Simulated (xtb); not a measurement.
**C2H4CuF2N2 (Cu(dadH)F2) at GFN2-xTB**

Wanted: a geometry optimisation of C2H4CuF2N2 (Cu(dadH)F2). 

Program for the calculation: xtb 6.7.1.

1 further run of the same task is left out (set aside as unsound or not needed).

### Step 1. Starting point

C2H4CuF2N2: 11 atoms, total charge 0, spin state doublet. As SMILES, `[F][Cu]1([F])<-[NH]=CC=[NH]->1`. All atoms were displaced at random from a relaxed shape. The run starts from this shape.

Bond lengths: Cu1–N2 1.963 Å, N2–C3 1.297 Å, C3–C4 1.419 Å, Cu1–N5 1.732 Å, C4–N5 1.357 Å, Cu1–F10 1.596 Å, Cu1–F11 1.609 Å, N2–H6 0.904 Å, C3–H7 1.128 Å, C4–H8 1.144 Å, N5–H9 1.049 Å. Some angles: Cu1–N2–C3 108.8°, N2–Cu1–N5 84.9°, N2–Cu1–F10 175.1°, N2–Cu1–F11 86.6°, N5–Cu1–F10 90.4°, N5–Cu1–F11 169.4°, F10–Cu1–F11 98.2°, N2–C3–C4 117.5°, C3–C4–N5 110.6°, Cu1–N5–C4 117.9°.

### Step 2. A structure relaxation at GFN2-xTB

xtb.inp

```
$opt
   engine=rf
$end
```

geom.xyz

```xyz
11

Cu    -1.02732000    -0.92903000     0.04428000
N      0.93541000    -0.91483000     0.07691000
C      1.34569000     0.31229000    -0.01227000
C      0.35987000     1.33250000    -0.03373000
N     -0.88401000     0.79290000    -0.08159000
H      1.45376000    -1.65014000    -0.01162000
H      2.44908000     0.54194000    -0.04510000
H      0.52167000     2.46462000    -0.00222000
H     -1.66656000     1.49108000    -0.07873000
F     -2.61899000    -0.80834000     0.04537000
F     -0.91805000    -2.53315000    -0.01012000
```

The run is started by

```console
$ xtb geom.xyz --input xtb.inp --opt tight --gfn2 -u 1 | tee xtb.out
```

What it wrote:

```text
* xtb version 6.7.1
   ID    Z sym.   atoms
    1   29 Cu     1
    2    7 N      2, 5
    3    6 C      3, 4
    4    1 H      6-9
    5    9 F      10, 11

           -------------------------------------------------
          |                Calculation Setup                |
           -------------------------------------------------

          program call               : xtb geom.xyz --input xtb.inp --opt tight --gfn2 -u 1
          coordinate file            : geom.xyz
          omp threads                :                     1

           -------------------------------------------------
          |                 G F N 2 - x T B                 |
           -------------------------------------------------

      * Hamiltonian:
        H0-scaling (s, p, d)           1.850000    2.230000    2.230000
        zeta-weighting                 0.500000
      * Dispersion:
        s8                             2.700000
        a1                             0.520000
        a2                             5.000000
        s9                             5.000000
      * Repulsion:
        kExp                           1.500000    1.000000
        rExp                           1.000000
      * Coulomb:
        alpha                          2.000000
        third order                    shell-resolved
        anisotropic                    true
        a3                             3.000000
        a5                             4.000000
        cn-shift                       1.200000
        cn-exp                         4.000000
        max-rad                        5.000000

          ...................................................
          :                      SETUP                      :
          :.................................................:
          :  # basis functions                  38          :
          :  # atomic orbitals                  37          :
          :  # shells                           19          :
          :  # electrons                        47          :
          :  max. iterations                   250          :
          :  Hamiltonian                  GFN2-xTB          :
          :  restarted?                      false          :
          :  GBSA solvation                  false          :
          :  PC potential                    false          :
          :  electronic temp.          300.0000000     K    :
          :  accuracy                    1.0000000          :
          :  -> integral cutoff          0.2500000E+02      :
          :  -> integral neglect         0.1000000E-07      :
          :  -> SCF convergence          0.1000000E-05 Eh   :
          :  -> wf. convergence          0.1000000E-03 e    :
          :  Broyden damping             0.4000000          :
          :  net charge                          0          :
          :  unpaired electrons                  1          :
          ...................................................

 iter      E             dE          RMSdq      gap      omega  full diag
   1    -25.5998390 -0.255998E+02  0.559E+00    1.20       0.0  T
   2    -25.6707025 -0.708634E-01  0.349E+00    1.15       1.0  T
   3    -25.6795619 -0.885945E-02  0.187E+00    1.44       1.0  T
[... 11 lines of this table left out ...]
  15    -25.6858287 -0.947505E-09  0.203E-04    1.38     148.4  T

   *** convergence criteria satisfied after 15 iterations ***

         #    Occupation            Energy/Eh            Energy/eV
      -------------------------------------------------------------
         1        2.0000           -0.8061154             -21.9355
       ...           ...                  ...                  ...
        18        2.0000           -0.4737560             -12.8916
        19        2.0000           -0.4599321             -12.5154
        20        2.0000           -0.4538217             -12.3491
[... 8 lines of this table left out ...]
        29                          0.0159026               0.4327
       ...                                ...                  ...
        37                          0.8161201              22.2078
      -------------------------------------------------------------
                  HL-Gap            0.0506271 Eh            1.3776 eV
             Fermi-level           -0.3666472 Eh           -9.9770 eV

 SCC (total)                   0 d,  0 h,  0 min,  0.026 sec
 SCC setup                      ...        0 min,  0.000 sec (  0.751%)
 Dispersion                     ...        0 min,  0.000 sec (  0.437%)
 classical contributions        ...        0 min,  0.000 sec (  0.136%)
 integral evaluation            ...        0 min,  0.003 sec ( 13.278%)
 iterations                     ...        0 min,  0.015 sec ( 56.977%)
 molecular gradient             ...        0 min,  0.007 sec ( 26.891%)
 printout                       ...        0 min,  0.000 sec (  1.368%)

[... 3 lines left out ...]
         :: total energy             -25.496505696601 Eh    ::
[... 39 lines left out ...]
          :   energy convergence         0.1000000E-05 Eh   :
          :   grad. convergence          0.8000000E-03 Eh/α :
[... 26 lines left out ...]
 * total energy  :   -25.4965057 Eh     change       -0.6887646E-10 Eh
[... 16 lines left out ...]
 * total energy  :   -25.5215733 Eh     change       -0.2506756E-01 Eh
[... 16 lines left out ...]
 * total energy  :   -25.5279407 Eh     change       -0.6367408E-02 Eh
[... 16 lines left out ...]
 * total energy  :   -25.5295821 Eh     change       -0.1641442E-02 Eh
[... 16 lines left out ...]
 * total energy  :   -25.5299379 Eh     change       -0.3558370E-03 Eh
[... 16 lines left out ...]
 * total energy  :   -25.5300717 Eh     change       -0.1337112E-03 Eh
[... 16 lines left out ...]
 * total energy  :   -25.5301001 Eh     change       -0.2839146E-04 Eh
[... 18 lines left out ...]
 * total energy  :   -25.5301229 Eh     change       -0.2283785E-04 Eh
[... 18 lines left out ...]
 * total energy  :   -25.5301341 Eh     change       -0.1121542E-04 Eh
[... 18 lines left out ...]
 * total energy  :   -25.5301384 Eh     change       -0.4252086E-05 Eh
[... 18 lines left out ...]
 * total energy  :   -25.5301418 Eh     change       -0.3418445E-05 Eh
[... 16 lines left out ...]
 * total energy  :   -25.5301425 Eh     change       -0.6832865E-06 Eh
[... 4 lines left out ...]
   *** GEOMETRY OPTIMIZATION CONVERGED AFTER 12 ITERATIONS ***
[... 2 lines left out ...]
 total energy gain   :        -0.0336368 Eh      -21.1074 kcal/mol
[... 15 lines left out ...]
 final structure:
[... 39 lines left out ...]
          |                Final Singlepoint                |
[... 18 lines left out ...]
          :  -> SCF convergence          0.1000000E-05 Eh   :
          :  -> wf. convergence          0.1000000E-03 e    :
[... 10 lines left out ...]
   *** convergence criteria satisfied after 3 iterations ***
[... 25 lines left out ...]
         :::::::::::::::::::::::::::::::::::::::::::::::::::::
         ::                     SUMMARY                     ::
         :::::::::::::::::::::::::::::::::::::::::::::::::::::
         :: total energy             -25.530142457470 Eh    ::
         :: gradient norm              0.000367776151 Eh/a0 ::
         :: HOMO-LUMO gap              1.424421615642 eV    ::
         ::.................................................::
         :: SCC energy               -25.708225229897 Eh    ::
         :: -> isotropic ES            0.113507504459 Eh    ::
         :: -> anisotropic ES          0.000031655355 Eh    ::
         :: -> anisotropic XC         -0.000257627327 Eh    ::
         :: -> dispersion             -0.007379502167 Eh    ::
         :: repulsion energy           0.178082772427 Eh    ::
         :: add. restraining           0.000000000000 Eh    ::
         :: total charge               0.000000000000 e     ::
         :::::::::::::::::::::::::::::::::::::::::::::::::::::

           -------------------------------------------------
          |                Property Printout                |
           -------------------------------------------------

    * Orbital Energies and Occupations

         #    Occupation            Energy/Eh            Energy/eV
      -------------------------------------------------------------
         1        2.0000           -0.7926326             -21.5686
       ...           ...                  ...                  ...
        12        2.0000           -0.5018573             -13.6562
        13        2.0000           -0.5000605             -13.6073
        14        2.0000           -0.4863026             -13.2330
[... 20 lines of this table left out ...]
        35                          0.5901113              16.0577
       ...                                ...                  ...
        37                          0.6392597              17.3951
      -------------------------------------------------------------
                  HL-Gap            0.0523465 Eh            1.4244 eV
             Fermi-level           -0.3727351 Eh          -10.1426 eV

     #   Z          covCN         q      C6AA      α(0)
     1  29 Cu       3.199     0.594   139.991    26.941
     2   7 N        2.622    -0.226    25.953     7.566
     3   6 C        2.938     0.036    27.202     8.554
[... 7 lines of this table left out ...]
    11   9 F        0.700    -0.394    13.461     4.332

 Mol. C6AA /au·bohr⁶  :       1929.068697
 Mol. C8AA /au·bohr⁸  :      64333.781433
 Mol. α(0) /au        :         75.497260

Wiberg/Mayer (AO) data.
largest (>0.10) Wiberg bond orders for each atom

 ---------------------------------------------------------------------------
     #   Z sym  total        # sym  WBO       # sym  WBO       # sym  WBO
 ---------------------------------------------------------------------------
     1  29 Cu   3.243 --    10 F    0.797    11 F    0.797     2 N    0.759
                             5 N    0.759
     2   7 N    3.451 --     3 C    1.458     6 H    0.925     1 Cu   0.759
                             5 N    0.110
     3   6 C    3.932 --     2 N    1.458     4 C    1.379     7 H    0.952
     4   6 C    3.932 --     5 N    1.458     3 C    1.379     8 H    0.952
     5   7 N    3.452 --     4 C    1.458     9 H    0.925     1 Cu   0.759
                             2 N    0.110
     6   1 H    0.955 --     2 N    0.925
     7   1 H    0.994 --     3 C    0.952
     8   1 H    0.994 --     4 C    0.952
     9   1 H    0.955 --     5 N    0.925
    10   9 F    0.952 --     1 Cu   0.797
    11   9 F    0.952 --     1 Cu   0.797
 ---------------------------------------------------------------------------

Topologies differ in total number of bonds
Writing topology from bond orders to xtbtopo.mol

molecular dipole:
                 x           y           z       tot (Debye)
 q only:        2.045       2.010      -0.032
   full:        2.258       2.219      -0.036       8.047
molecular quadrupole (traceless):
                xx          xy          yy          xz          yz          zz
 q only:       -2.504      -9.356      -2.023       0.095       0.048       4.527
  q+dip:       -2.372     -11.861      -1.790       0.129       0.035       4.162
   full:       -2.933     -11.243      -2.375       0.119       0.062       5.308

           -------------------------------------------------
          |                Geometry Summary                 |
           -------------------------------------------------

      molecular mass/u    :      157.6094875
   center of mass at/Å    :       -0.6666747      -0.6413650       0.0007833
  moments of inertia/u·Å² :        0.1257551E+03   0.2552221E+03   0.3809771E+03
rotational constants/cm⁻¹ :        0.1340513E+00   0.6605084E-01   0.4424842E-01

 * 11 selected distances

     #   Z          #   Z                                           value/Å
     1  29 Cu       2   7 N                                       1.7951997
     2   7 N        3   6 C                                       1.3295046
     3   6 C        4   6 C                                       1.3862353
     1  29 Cu       5   7 N                                       1.7957744 (max)
     4   6 C        5   7 N                                       1.3293808
     2   7 N        6   1 H                                       1.0107724 (min)
     3   6 C        7   1 H                                       1.0791726
     4   6 C        8   1 H                                       1.0791839
     5   7 N        9   1 H                                       1.0108297
     1  29 Cu      10   9 F                                       1.6982474
     1  29 Cu      11   9 F                                       1.6989860

 * 6 distinct bonds (by element types)

   Z      Z             #   av. dist./Å        max./Å        min./Å
   1 H    6 C           2     1.0791783     1.0791839     1.0791726
   6 C    6 C           1     1.3862353     1.3862353     1.3862353
   1 H    7 N           2     1.0108011     1.0108297     1.0107724
   6 C    7 N           2     1.3294427     1.3295046     1.3293808
   7 N   29 Cu          2     1.7954871     1.7957744     1.7951997
   9 F   29 Cu          2     1.6986167     1.6989860     1.6982474

optimized geometry written to: xtbopt.xyz

           -------------------------------------------------
          | TOTAL ENERGY              -25.530142457470 Eh   |
          | GRADIENT NORM               0.000367776151 Eh/α |
          | HOMO-LUMO GAP               1.424421615642 eV   |
           -------------------------------------------------

------------------------------------------------------------------------
------------------------------------------------------------------------
 total:
 * wall-time:     0 d,  0 h,  0 min,  0.301 sec
 *  cpu-time:     0 d,  0 h,  0 min,  0.299 sec
 * ratio c/w:     0.993 speedup
 SCF:
 * wall-time:     0 d,  0 h,  0 min,  0.026 sec
 *  cpu-time:     0 d,  0 h,  0 min,  0.026 sec
 * ratio c/w:     0.996 speedup
 ANC optimizer:
 * wall-time:     0 d,  0 h,  0 min,  0.248 sec
 *  cpu-time:     0 d,  0 h,  0 min,  0.247 sec
 * ratio c/w:     0.993 speedup
```

Standard error:

```text
normal termination of xtb
```

It also wrote xtbopt.xyz:

```text
11
 energy: -25.530142457470 gnorm: 0.000367776151 xtb: 6.7.1
Cu          -0.95486130218042       -0.92431900999971        0.00567746421499
N            0.83941178338087       -0.86665726496537        0.00485607718113
C            1.34470545152123        0.36290785980088       -0.01588511811354
C            0.37329974794540        1.35172716445442       -0.03186314244236
N           -0.86530481095081        0.86896857764583       -0.02439576673519
H            1.44968123917133       -1.67231391338246        0.01707311487051
H            2.41014394816132        0.53450490710233       -0.01880725555995
H            0.56449423383177        2.41371602659261       -0.04805079889716
H           -1.66050121223985        1.49294575361526       -0.03396785521832
F           -2.65098563305713       -0.83943593027322        0.00483568869824
F           -0.89953344558371       -2.62220417059056        0.03170759200166
```

Wall time 0.35 s (1 thread of Intel Xeon at 2.50GHz (Skylake/Cascade Lake), shared host).

The path in brief:

```csv
step,energy from the first frame kept (eV)
0,0.0000
1,-0.6821
2,-0.8554
3,-0.9001
4,-0.9097
5,-0.9134
6,-0.9141
7,-0.9148
8,-0.9151
9,-0.9152
10,-0.9153
11,-0.9153
```

After the run. Bond lengths: Cu1–N2 1.795 Å, N2–C3 1.330 Å, C3–C4 1.386 Å, Cu1–N5 1.796 Å, C4–N5 1.329 Å, Cu1–F10 1.698 Å, Cu1–F11 1.699 Å, N2–H6 1.011 Å, C3–H7 1.079 Å, C4–H8 1.079 Å, N5–H9 1.011 Å. Some angles: Cu1–N2–C3 114.2°, N2–Cu1–N5 85.3°, N2–Cu1–F10 175.3°, N2–Cu1–F11 90.0°, N5–Cu1–F10 90.0°, N5–Cu1–F11 175.3°, F10–Cu1–F11 94.7°, N2–C3–C4 113.2°, C3–C4–N5 113.2°, Cu1–N5–C4 114.2°.

### Step 3. Outcome

At GFN2-xTB:

```
                      quantity          value
       total energy at the end   -25.53014 Eh
                 dipole moment         8.05 D
   HOMO energy (partly filled)      -10.09 eV
                   LUMO energy       -8.67 eV
             dispersion energy  -19.37 kJ/mol
mean polarisability (D4 model)     75.5 bohr³
```

**Reading.** At the final geometry: Bond lengths: Cu1–N2 1.795 Å, N2–C3 1.330 Å, C3–C4 1.386 Å, Cu1–N5 1.796 Å, C4–N5 1.329 Å, Cu1–F10 1.698 Å, Cu1–F11 1.699 Å, N2–H6 1.011 Å, C3–H7 1.079 Å, C4–H8 1.079 Å, N5–H9 1.011 Å. Some angles: Cu1–N2–C3 114.2°, N2–Cu1–N5 85.3°, N2–Cu1–F10 175.3°, N2–Cu1–F11 90.0°, N5–Cu1–F10 90.0°, N5–Cu1–F11 175.3°, F10–Cu1–F11 94.7°, N2–C3–C4 113.2°, C3–C4–N5 113.2°, Cu1–N5–C4 114.2°. The optimisation took 12 steps and changed the energy by -0.915 eV. Mulliken charges run from -0.39 on F10 to +0.59 on Cu1.
